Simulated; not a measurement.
C2H6AlB, SMILES C[B]1[CH2][AlH]1: vertical energies of changing the electron count, run with the DFT code, driven from Python.

`c2h6alb.xyz`
```text
10

C    -1.47140    0.73030   -0.48980
B    -0.18180    0.02070   -0.12460
C     0.61880   -0.96700    0.82280
Al    2.02600   -0.17160   -0.25960
H    -1.43570    1.17440   -1.54810
H    -1.69040    1.62250    0.21140
H    -2.34190    0.06520   -0.44690
H     0.46500   -2.02120    0.64160
H     0.65650   -0.62150    1.93790
H     3.43810    0.11710   -0.74170
```

`c2h6alb.py`
```python
"""Removing and adding an electron on C2H6AlB at fixed geometry."""

from dataclasses import dataclass

import dft as az


@dataclass(frozen=True)
class Settings:
    basis: str = "def2-SVPD"
    xc: str = "PBE"


cfg = Settings()


def total_energy(molecule, charge=0, unpaired=0):
    calc = molecule.calculation().basis(gaussian=cfg.basis).functional(cfg.xc)
    if charge:
        calc = calc.charge(charge)
    if unpaired:
        calc = calc.spin("collinear", total=unpaired)
    return calc.run(threads=1, pin="off").report["free_energy_ev"]


def main() -> None:
    molecule = az.Crystal.molecule_from_extxyz("c2h6alb.xyz")

    # delta-SCF style differences, no relaxation
    parent = total_energy(molecule, 0, 0)
    cation = total_energy(molecule, 1, 1)
    print(f"E(N)   = {parent:.5f} eV")
    print(f"E(N-1) = {cation:.5f} eV  (1 unpaired)")
    print(f"vertical ionisation energy {cation - parent:.3f} eV")
    anion = total_energy(molecule, -1, 1)
    print(f"E(N+1) = {anion:.5f} eV  (1 unpaired)")
    print(f"vertical electron affinity {parent - anion:.3f} eV" + ("" if anion < parent else " (unbound in this basis)"))
    print(f"fundamental gap IP - EA = {cation + anion - 2 * parent:.3f} eV")


if __name__ == "__main__":
    main()
```

What does it cost to change the electron count at this fixed geometry?

At this unrelaxed geometry removing an electron costs 6.29 eV and adding one releases 0.51 eV.

What the script printed:

```console
$ python c2h6alb.py
E(N)   = -9430.04836 eV
E(N-1) = -9423.76245 eV  (1 unpaired)
vertical ionisation energy 6.286 eV
E(N+1) = -9430.55932 eV  (1 unpaired)
vertical electron affinity 0.511 eV
fundamental gap IP - EA = 5.775 eV
```

Caveats:
- Total energies depend on the basis set; only differences at equal settings carry meaning.
- The geometry is a force-field or estimated start, not a minimum of this method, and the basis set is short of its limit. All parts are taken at fixed geometry, without zero-point energy. At an unrelaxed start these energies can be a whole eV from those at the minimum, and a small affinity can change sign.
- Run time: 26 s on 1 thread of Arm Neoverse V1, with other jobs on the host, peak memory 0.3 GiB.
